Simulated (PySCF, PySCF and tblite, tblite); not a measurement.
# C₅H₉NSe: a path driven as rotation about a bond, and NMR exchange, part 2 of 2

PySCF and tblite. Atoms count from 0.

## (9) Shieldings, end: PBE0/pcSseg-1

The job: settings as JSON, then the geometry in Å.

```
{"job": {"kind": "nmr", "xc": "PBE0", "basis": "pcSseg-1", "pop": false}, "charge": 0, "multiplicity": 1}
C      1.438465     0.981325    -1.091724
C      1.189406     0.479795     0.109852
N      0.147300    -0.385373     0.455537
C      0.500800    -1.457384     1.363484
C     -1.111218    -0.307149     0.000145
C     -1.553751     0.887460    -0.777557
Se    -2.320623    -1.597019     0.354863
H      2.278879     1.634035    -1.241570
H      0.840881     0.757181    -1.955966
H      1.856757     0.691836     0.937109
H     -0.225100    -1.514725     2.176517
H      1.494420    -1.285596     1.769337
H      0.490569    -2.413917     0.837087
H     -0.959108     1.770007    -0.550121
H     -2.600121     1.081237    -0.549587
H     -1.494222     0.687737    -1.847589
```

The program printed:

```text
coarse grid: 60600 points
cycle   1  E = -2651.2740553221  dE = -5.054e-02  |g| = 7.514e-01  |ddm| = 3.682e+00
cycle   2  E = -2651.1392981049  dE =  1.348e-01  |g| = 8.833e-01  |ddm| = 1.480e+00
cycle   3  E = -2651.2994468936  dE = -1.601e-01  |g| = 4.392e-01  |ddm| = 1.324e+00
cycle   4  E = -2651.3456237999  dE = -4.618e-02  |g| = 5.561e-02  |ddm| = 4.633e-01
cycle   5  E = -2651.3461321456  dE = -5.083e-04  |g| = 1.897e-02  |ddm| = 6.417e-02
cycle   6  E = -2651.3462279903  dE = -9.584e-05  |g| = 6.663e-03  |ddm| = 2.953e-02
cycle   7  E = -2651.3462395682  dE = -1.158e-05  |g| = 2.494e-03  |ddm| = 7.746e-03
cycle   8  E = -2651.3462409556  dE = -1.387e-06  |g| = 3.416e-04  |ddm| = 2.129e-03
final grid: 128456 points
cycle   9  E = -2651.3462580470  dE = -2.355e-08  |g| = 4.846e-04  |ddm| = 2.122e-03
cycle  10  E = -2651.3462579807  dE =  6.623e-08  |g| = 7.139e-04  |ddm| = 1.135e-03
cycle  11  E = -2651.3462580998  dE = -1.191e-07  |g| = 8.857e-05  |ddm| = 6.534e-04
cycle  12  E = -2651.3462581015  dE = -1.717e-09  |g| = 1.783e-05  |ddm| = 1.072e-04
cycle  13  E = -2651.3462581016  dE = -6.730e-11  |g| = 7.217e-06  |ddm| = 2.500e-05
converged SCF energy = -2651.3462581016

GIAO shielding tensors (ppm)
atom      isotropic    diamagn.    paramagn.     s11        s22        s33       span
  0 C       70.832     255.855    -185.023    -33.680     79.584    166.591    200.271
  1 C       42.443     254.569    -212.126    -68.172     77.972    117.530    185.701
  2 N       70.907     332.964    -262.057    -66.399    114.003    165.116    231.515
  3 C      138.672     244.624    -105.952    118.597    127.243    170.175     51.579
  4 C      -40.256     255.090    -295.346   -218.936    -23.931    122.098    341.034
  5 C      150.012     248.722     -98.709    127.546    141.516    180.975     53.428
  6 Se     656.103    2999.794   -2343.691   -345.249    627.736   1685.823   2031.072
  7 H       26.396      29.485      -3.089     24.189     25.904     29.095      4.906
  8 H       26.761      32.879      -6.118     23.032     25.584     31.667      8.635
  9 H       25.174      31.870      -6.696     21.838     25.019     28.666      6.828
 10 H       27.563      29.267      -1.704     22.325     27.715     32.649     10.323
 11 H       28.700      29.818      -1.118     24.186     28.372     33.541      9.355
 12 H       27.812      28.967      -1.155     23.329     26.623     33.484     10.155
 13 H       28.629      31.300      -2.671     23.172     29.896     32.818      9.646
 14 H       28.212      28.986      -0.774     22.669     29.966     32.001      9.332
 15 H       28.639      29.728      -1.089     25.139     27.079     33.699      8.560
```

Wall time 28 s (1 thread of Intel Xeon Platinum 8488C, shared host); peak memory 1 GiB.

This run: HOMO -5.53 eV, LUMO -1.36 eV; dipole 4.38 D.

## (10) The path in numbers

The job: settings as JSON, then the geometry in Å.

```
{"job": {"smiles": "C=CN(C)C(C)=[Se]", "charge": 0, "mult": 1, "motion": "rotation", "what": "enamine", "atoms": [1, 2], "drives": [{"terms": [["t", [0, 1, 2, 3], 0.25], ["t", [0, 1, 2, 4], 0.25], ["t", [9, 1, 2, 3], 0.25], ["t", [9, 1, 2, 4], 0.25]], "by": 180, "n": 12}], "flip": [1, 2], "study": "path", "level": {"kind": "nmr", "xc": "PBE0", "basis": "pcSseg-1"}, "fields": [60, 100, 600], "first": 1, "seed": 384, "kind": "path"}, "charge": 0, "multiplicity": 1}
C      2.170672     0.398683    -0.611977
C      0.859330     0.559692    -0.461040
N      0.003637    -0.326009     0.180741
C      0.615640    -1.516115     0.730646
C     -1.319685    -0.101959     0.290799
C     -1.893924     1.148639    -0.298728
Se    -2.456567    -1.231843     1.115969
H      2.738845     1.150726    -1.127980
H      2.724013    -0.447183    -0.249841
H      0.392117     1.443983    -0.860499
H     -0.141180    -2.128300     1.214079
H      1.369935    -1.237515     1.467354
H      1.083464    -2.094759    -0.066722
H     -1.459135     2.037731     0.159581
H     -2.965449     1.162708    -0.117706
H     -1.729312     1.190466    -1.376084
```

The program printed:

```text
stationary points (kcal/mol above the start)
  n  kind          group   xTB      DFT    lowest mode
  0  minimum      Cs       0.00     0.00      27.1
  1  saddle       C1       4.28     4.92    -118.7
  2  minimum      C1       2.29     3.82      59.0

GFN2-xTB energies: T/K, barrier G, reaction G (kcal/mol), k forward, k back (1/s)
 150.00     3.39     2.25   7.24e+07   6.91e+10
 200.00     3.39     2.26   1.66e+09   2.42e+11
 250.00     3.39     2.25   1.13e+10   5.23e+11
 298.15     3.40     2.23   3.99e+10   8.66e+11
 350.00     3.42     2.21   1.06e+11   1.28e+12
 400.00     3.45     2.19   2.17e+11    1.7e+12
 500.00     3.53     2.13   5.95e+11   2.53e+12

PBE0/pcSseg-1 + D3(BJ) energies: T/K, barrier G, reaction G (kcal/mol), k forward, k back (1/s)
 150.00     4.03     3.78   8.54e+06   1.38e+12
 200.00     4.02     3.79   3.34e+08   2.29e+12
 250.00     4.03     3.78   3.14e+09   3.15e+12
 298.15     4.04     3.76   1.36e+10   3.91e+12
 350.00     4.06     3.74   4.26e+10   4.63e+12
 400.00     4.09     3.72   9.73e+10   5.23e+12
 500.00     4.17     3.66   3.14e+11   6.21e+12
```

Barriers by level (kcal/mol; entropies in cal/(mol K)). Zero-point and thermal terms come from xTB in every row. ΔG‡ leaves symmetry out; the rate counts equivalent paths (a factor of 2); effective ΔG‡, where given, is the barrier that would give that rate by Eyring's equation alone:

```csv
level,ΔE‡,with zero-point,ΔH‡,ΔS‡,ΔG‡ (298 K),ΔE of reaction,k at 298 K (1/s),effective ΔG‡
GFN2-xTB,4.28,3.35,3.21,-0.6,3.40,2.29,4e+10,2.99
PBE0/pcSseg-1 + D3(BJ),4.92,3.99,3.85,-0.6,4.04,3.82,1.4e+10,3.63
```

Sites that the driver pairs across this motion, and where their lines would merge (no couplings; faster rotations or exchange between molecules can average them sooner):

```csv
nucleus,sites: shielding (ppm),proton frequency (MHz),spread (Hz),coalescence (K),lines at 298 K
13C,C0: 86.5; C0 (end): 70.8,600,2357,not given,–
77Se,Se6: 672; Se6 (end): 656,600,1875,not given,–
13C,C3: 148.4; C3 (end): 138.7,600,1466,not given,–
13C,C1: 48.5; C1 (end): 42.4,600,919,not given,–
1H,H9: 24.40; H9 (end): 25.17,600,464,not given,–
1H,H7: 27.05; H7 (end): 26.40,600,392,not given,–
1H,H8: 27.18; H8 (end): 26.76,600,252,not given,–
1H,"H10, H11, H12: 27.62; H10, H11, H12 (end): 28.02",600,240,not given,–
```

A dash: the driver gave no coalescence for this row (it judged the minor form too scarce).

Rows that set an atom against itself at the end compare its shielding in the two forms.

## (11) Outcome

The summary covers parts 1 to 2.

```
                        quantity                             value
barrier (PBE0/pcSseg-1 + D3(BJ))  ΔE‡ 4.9, ΔG‡(298 K) 4.0 kcal/mol
              barrier (GFN2-xTB)                  ΔE‡ 4.3 kcal/mol
                   rate at 298 K                       1.4e+10 s⁻¹
                 end of the path       3.8 kcal/mol from the start
```

What this shows: DFT puts the top 4.9 kcal/mol above the start (xTB: 4.3); the rate from the DFT barrier is 1.4e+10 s⁻¹ at 298 K. An error of 1.4 kcal/mol changes that rate tenfold.
